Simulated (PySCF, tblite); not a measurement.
# C5H9BS2+ (doublet): geometry, infrared bands and EPR parameters

Wanted: the infrared bands and EPR parameters of C5H9BS2+ (doublet) (`C=CC[C@@H]1C[S+]BS1`), by calculation.

The runs use tblite 0.8.0 and PySCF 2.14.0, with density-fitted response routines of our own; the level of theory stands in each step. All values are computed, except where a source is named. Atoms are numbered from 0 throughout.

## 1. Starting geometry

17 atoms, charge 1, multiplicity 2; geometry from: force field or distance geometry start.

Bonds of the start (Å): C0–C1 1.32, C1–C2 1.46, C2–C3 1.52, C3–C4 1.45, C4–S5 1.79, S5–B6 1.90, B6–S7 1.90, S7–C3 1.81, C0–H8 1.08, C0–H9 1.09, C1–H10 1.11, C2–H11 1.13, C2–H12 1.11, C3–H13 1.13, C4–H14 1.12, C4–H15 1.13, B6–H16 1.18.

## 2. Geometry optimisation with GFN2-xTB

What the job is given:

```
{"job": {"kind": "relax", "xc": "GFN2-xTB", "basis": "xTB"}, "charge": 1, "multiplicity": 2}
C      1.927900     0.798800     0.443900
C      1.916300    -0.347500    -0.206400
C      0.752200    -1.157000    -0.550600
C     -0.589600    -0.554700    -0.181300
C     -0.924900     0.739100    -0.756100
S     -1.880100     1.779100     0.350500
B     -2.365100     0.527900     1.690900
S     -0.778300    -0.520600     1.620400
H      1.049200     1.317500     0.800400
H      2.890300     1.277500     0.640900
H      2.901900    -0.758000    -0.496600
H      0.846100    -2.125600     0.019300
H      0.770000    -1.451500    -1.616800
H     -1.342100    -1.322300    -0.533300
H     -0.100600     1.278700    -1.285400
H     -1.652900     0.521700    -1.595800
H     -3.427200     0.008700     1.646000
```

The run is started by

```sh
> OMP_NUM_THREADS=1 python probes_run.py task.json out
```

One launch serves the whole session: the jobs run in the order shown.

The program printed:

```text
step      E/eV     max force
  0    -612.24346    2.925
  1    -612.60167    2.403
  2    -612.81611    1.551
  3    -612.99697    1.027
  4    -613.10273    0.983
  5    -613.17379    0.784
  6    -613.22432    0.614
  7    -613.27351    0.647
  8    -613.33577    0.944
  9    -613.43061    1.213
 10    -613.54397    1.334
 11    -613.64897    0.895
 12    -613.73240    0.687
 13    -613.77377    0.779
 14    -613.80775    0.633
 15    -613.84062    0.525
 16    -613.87940    0.445
 17    -613.89642    0.438
 18    -613.92886    0.303
 19    -613.94242    0.284
 20    -613.95661    0.243
 21    -613.97005    0.277
 22    -613.97971    0.189
 23    -613.98485    0.197
 24    -613.98910    0.187
 25    -613.99417    0.155
 26    -614.00336    0.172
 27    -614.00783    0.163
 28    -614.01165    0.184
 29    -614.01433    0.168
 30    -614.01719    0.146
 31    -614.01981    0.140
 32    -614.02232    0.128
 33    -614.02490    0.147
 34    -614.02802    0.144
 35    -614.03147    0.165
 36    -614.03481    0.145
 37    -614.03808    0.135
 38    -614.04181    0.155
 39    -614.04609    0.150
 40    -614.04993    0.174
 41    -614.05260    0.128
 42    -614.05435    0.098
 43    -614.05556    0.089
 44    -614.05674    0.131
 45    -614.05797    0.122
 46    -614.05907    0.066
 47    -614.05999    0.077
 48    -614.06089    0.102
 49    -614.06204    0.155
 50    -614.06363    0.174
 51    -614.06561    0.139
 52    -614.06764    0.095
 53    -614.06946    0.089
 54    -614.07123    0.111
 55    -614.07311    0.100
 56    -614.07486    0.092
 57    -614.07606    0.103
 58    -614.07697    0.098
 59    -614.07769    0.083
 60    -614.07854    0.068
 61    -614.07905    0.060
 62    -614.07964    0.050
 63    -614.07989    0.031
 64    -614.08003    0.027
 65    -614.08012    0.020
 66    -614.08018    0.018
 67    -614.08023    0.014
 68    -614.08027    0.015
 69    -614.08029    0.013
 70    -614.08032    0.016
 71    -614.08036    0.015
 72    -614.08039    0.017
 73    -614.08043    0.014
 74    -614.08046    0.014
 75    -614.08050    0.015
 76    -614.08056    0.021
 77    -614.08063    0.027
 78    -614.08070    0.020
 79    -614.08074    0.013
 80    -614.08077    0.011
 81    -614.08079    0.012
 82    -614.08081    0.012
 83    -614.08083    0.009
```

Along the way: (not every step is listed)

```
step  energy from step 0 (eV)  largest force (eV/Å)
   0                   0.0000                2.9247
   1                  -0.3582                2.4028
   2                  -0.5726                1.5507
   3                  -0.7535                1.0269
   4                  -0.8593                0.9829
   5                  -0.9303                0.7841
   6                  -0.9809                0.6136
   7                  -1.0300                0.6470
   8                  -1.0923                0.9437
  15                  -1.5972                0.5245
  22                  -1.7362                0.1886
  29                  -1.7709                0.1677
  36                  -1.7913                0.1454
  43                  -1.8121                0.0889
  50                  -1.8202                0.1736
  57                  -1.8326                0.1027
  64                  -1.8366                0.0273
  71                  -1.8369                0.0149
  78                  -1.8372                0.0201
  79                  -1.8373                0.0125
  80                  -1.8373                0.0109
  81                  -1.8373                0.0115
  82                  -1.8374                0.0120
  83                  -1.8374                0.0091
```

Close pairs (by a distance rule), those that changed most:

```
  bond  before (Å)  after (Å)  change (Å)
 S5–B6       1.897      1.771      -0.125
 B6–S7       1.903      1.779      -0.124
 C3–C4       1.455      1.520      +0.065
C4–H15       1.132      1.091      -0.042
 C1–C2       1.459      1.500      +0.041
C3–H13       1.131      1.096      -0.035
C2–H11       1.128      1.095      -0.033
 C3–S7       1.812      1.843      +0.031
```

The next job starts from the end point, and lists it.

## 3. Infrared spectrum with GFN2-xTB

What the job is given:

```
{"job": {"kind": "ir", "xc": "GFN2-xTB", "basis": "xTB"}, "charge": 1, "multiplicity": 2}
C      1.818554     0.695738     0.703509
C      1.868505    -0.230603    -0.234660
C      0.780932    -1.188786    -0.619824
C     -0.641923    -0.739177    -0.293881
C     -1.013294     0.576851    -0.957116
S     -2.375577     1.435199    -0.108664
B     -2.162256     0.665872     1.472524
S     -0.965687    -0.650411     1.518016
H      0.976485     0.797332     1.379312
H      2.628263     1.382706     0.880628
H      2.786169    -0.376375    -0.791435
H      0.987128    -2.143863    -0.125346
H      0.836204    -1.377234    -1.695147
H     -1.323066    -1.529341    -0.631293
H     -0.152814     1.256298    -0.920255
H     -1.300653     0.445810    -2.001108
H     -2.753968     0.992014     2.414829
```

The program printed:

```text
mode    cm-1     km/mol
  1      67.5      0.79
  2      90.7      0.24
  3     124.7      1.45
  4     202.1      4.77
  5     218.4      5.34
  6     261.9      2.02
  7     350.1      1.45
  8     401.9      0.47
  9     431.6      1.73
 10     539.5     39.47
 11     608.7      3.22
 12     623.0      8.40
 13     673.9     45.27
 14     723.2     11.29
 15     745.4      6.26
 16     756.1     12.80
 17     845.4      0.52
 18     859.7    148.95
 19     881.9      9.62
 20     913.0     12.00
 21     945.1     46.12
 22     949.1    163.79
 23     966.6     10.84
 24    1042.9      8.44
 25    1070.3      2.96
 26    1111.5      2.26
 27    1158.6      1.80
 28    1165.3      6.21
 29    1203.3     14.64
 30    1218.1      2.57
 31    1249.4      1.94
 32    1314.4      5.12
 33    1369.5     18.03
 34    1396.3     19.13
 35    1416.8     46.87
 36    1653.4     16.71
 37    2761.3      3.42
 38    2907.6      6.37
 39    2915.6     12.49
 40    2950.1      3.01
 41    2981.7      0.14
 42    2997.3     84.43
 43    2998.8     22.53
 44    3044.5      5.70
 45    3119.6     16.48
```

Hardware: 1 thread of Arm Neoverse V1, shared host.

The strongest bands and the atoms that carry them (share of the mass-weighted mode):

```
cm⁻¹  km/mol                                 atoms
 540    39.5             H9 28 %, H8 20 %, C1 16 %
 674    45.3                     H16 71 %, B6 21 %
 860   148.9            H9 32 %, H10 21 %, C2 14 %
 945    46.1  H16 38 %, B6 19 %, H8 12 %, H10 10 %
 949   163.8  H8 29 %, H10 21 %, H16 20 %, B6 10 %
1417    46.9                    H12 46 %, H11 45 %
2997    84.4                     H8 66 %, H15 24 %
2999    22.5                     H15 69 %, H8 22 %
```

## 4. g tensor and hyperfine couplings: B3LYP/pcH-1

Settings changed since step 3:

```diff
@@ -1,2 +1,2 @@
-{"job": {"kind": "ir", "xc": "GFN2-xTB", "basis": "xTB"}, "charge": 1, "multiplicity": 2}
+{"job": {"kind": "epr", "basis": "pcH-1"}, "charge": 1, "multiplicity": 2}
 C      1.818554     0.695738     0.703509
```

Method: UKS B3LYP, pcH-1 on B C H S, non-relativistic, mean-field spin-orbit, GIAO.

The program printed:

```text
UKS, coarse grid
  cycle   1  E = -1016.88354474  |g| = 3.14e-01
  cycle   2  E = -1016.67959837  |g| = 5.79e-01
  cycle   3  E = -1016.90266001  |g| = 1.82e-01
  cycle   4  E = -1016.92140885  |g| = 8.80e-02
  cycle   5  E = -1016.92506003  |g| = 4.63e-02
  cycle   6  E = -1016.92651747  |g| = 1.79e-02
  cycle   7  E = -1016.92670689  |g| = 7.50e-03
  cycle   8  E = -1016.92673507  |g| = 3.80e-03
  cycle   9  E = -1016.92674480  |g| = 1.70e-03
  cycle  10  E = -1016.92674680  |g| = 9.28e-04
UKS, final grid
  cycle   1  E = -1016.92674593  |g| = 1.76e-03
  cycle   2  E = -1016.92673698  |g| = 4.09e-03
  cycle   3  E = -1016.92674816  |g| = 2.43e-04
  cycle   4  E = -1016.92674820  |g| = 1.09e-04
  cycle   5  E = -1016.92674821  |g| = 7.05e-05
  cycle   6  E = -1016.92674821  |g| = 2.34e-05
E = -1016.92674821 Eh   <S^2> = 0.7615 (exact 0.7500)
g shifts (ppm)      1          2          3
  rmc          -240       -240       -240
  gc             -7         44         45
  oz_so         158      20097      25595
  total         -88      19901      25400
hyperfine (MHz)  atom isotope    a_iso     a_fc   dipolar eigenvalues
    0   13C       9.21       9.27     -8.96     -8.55     17.50
    1   13C      -1.74      -1.79     -5.02     -3.83      8.85
    2   13C      -2.05      -2.13     -2.19     -1.69      3.88
    3   13C      -9.20      -9.48     -3.55     -2.56      6.11
    4   13C      -6.66      -6.97     -5.19     -4.37      9.57
    5   33S      15.26      15.20    -41.18    -39.42     80.61
    6   11B     -18.76     -18.86     -8.79      3.12      5.66
    7   33S      16.83      16.64    -46.18    -44.18     90.36
    8    1H      29.04      29.05     -8.38     -4.22     12.60
    9    1H      20.41      20.42     -4.46     -2.09      6.54
   10    1H      19.19      19.19     -2.64     -2.40      5.03
   11    1H      24.02      24.00     -1.79     -1.62      3.41
   12    1H       8.70       8.68     -1.66     -0.48      2.14
   13    1H      93.32      93.32     -2.59     -1.93      4.52
   14    1H     102.11     102.11     -3.72     -2.91      6.62
   15    1H      20.84      20.80     -3.35     -1.70      5.05
   16    1H       5.58       5.54     -2.62      0.71      1.92
```

Wall time 2.4 min (1 thread of Arm Neoverse V1, shared host); peak memory 1.1 GiB.

Principal g values 2.00223, 2.02222, 2.02772; g(iso) = 2.01739, against 2.00232 for a free electron.

Hyperfine couplings, nucleus by nucleus at this fixed geometry (no averaging over rotations):

```
nuclei  isotope  a(iso) (MHz)  a(iso) (G, at g = 2.0023)  largest dipolar term (MHz)
   H14       1H         102.1                       36.4                         6.6
   H13       1H          93.3                       33.3                         4.5
    H8       1H          29.0                       10.4                        12.6
   H11       1H          24.0                        8.6                         3.4
   H15       1H          20.8                        7.4                         5.0
    H9       1H          20.4                        7.3                         6.5
   H10       1H          19.2                        6.8                         5.0
    B6      11B         -18.8                       -6.7                        -8.8
    S7      33S          16.8                        6.0                        90.4
    S5      33S          15.3                        5.4                        80.6
    C0      13C           9.2                        3.3                        17.5
    C3      13C          -9.2                       -3.3                         6.1
   H12       1H           8.7                        3.1                         2.1
    C4      13C          -6.7                       -2.4                         9.6
```

Mulliken spin populations:

C0 0.09; C1 0.04; C2 0.01; C3 -0.01; C4 0.00; S5 0.43; B6 -0.12; S7 0.47; H8 0.00; H9 0.01; H10 0.01; H11 0.01; H12 0.00; H13 0.04; H14 0.03; H15 0.01; H16 0.00

In first order the couplings over 0.8 MHz of 1H, 11B give 1980 distinct lines over 135.4 G.

The fields below are evaluated on a grid from the run's orbitals.

ELF in a plane through or near 5 of the atoms.

Ten even steps from ' ' (0.00) to '@' (1.00):
```
                                                        
                                                        
                                                        
              ..==++::                                  
              --%%%%**....==--            ..            
              --%%@@%%**%%@@@@..      ..==####==        
              ..++##::++@@@@@@..  ..::--**@@@@%%::      
              ..--##--::%%@@==  ..----::**%%@@**::      
          **@@%%**--##**::      ..--==::::++==..        
        ::@@@@@@##++::++..  ....  ..++**##--..          
        ..%%@@@@##**@@##====++**--  ::##%%++..          
          --**--..==**==****++##**....==**++::          
                ::%%@@%%++====**==..  ..--==::          
              ..@@@@@@@@--..::--::        ..            
              ..@@@@@@@@..  ......                      
                ::**##--                                
                                                        
                                                        
                                                        
                                                        
```
The map spans 12.1 Å across and 9.9 Å up, centred on the molecule. Atoms in the plane (x, y in Å): C0 (-1.4, 1.6), C1 (-1.9, 0.4), H8 (-0.4, 1.8), H10 (-2.9, 0.2), H12 (-1.6, -1.7).

On the surface of density 0.002 e/bohr³ the electrostatic potential runs from 3.28 V near C0 to 5.39 V near H8.

The spin density lies nearest to S5, S7 about 33 % each.

## 5. Summary of results

| quantity | value |
| --- | --- |
| strongest single infrared mode (GFN2-xTB) | 949 cm⁻¹, 164 km/mol |
| zero-point energy (GFN2-xTB) | 80.4 kcal/mol |
| g(iso) (B3LYP) | 2.01739 |
| ⟨S²⟩ | 0.761 (exact 0.75) |
| largest a(iso) | 1H on H14, 102.1 MHz |

In words: Over 83 steps the energy fell by 1.837 eV; of the close pairs, S5–B6 changed most, 1.897 to 1.771 Å. No mode is imaginary among the 45: a minimum at this level. The strongest single mode, at 949 cm⁻¹, is carried by H8, H10, H16, B6. GFN2-xTB is a fitted tight-binding method: band positions and strengths are rough. Its intensities can rank the bands wrongly. The largest spin populations lie on S7 (0.47 e), S5 (0.43 e). The isotropic g lies 15.1 ppt above the free-electron value. These values are for one conformer; the search (at its own cheap level) found 2 more, at 0.80, 1.44 kcal/mol, and measured spectra average over such forms.
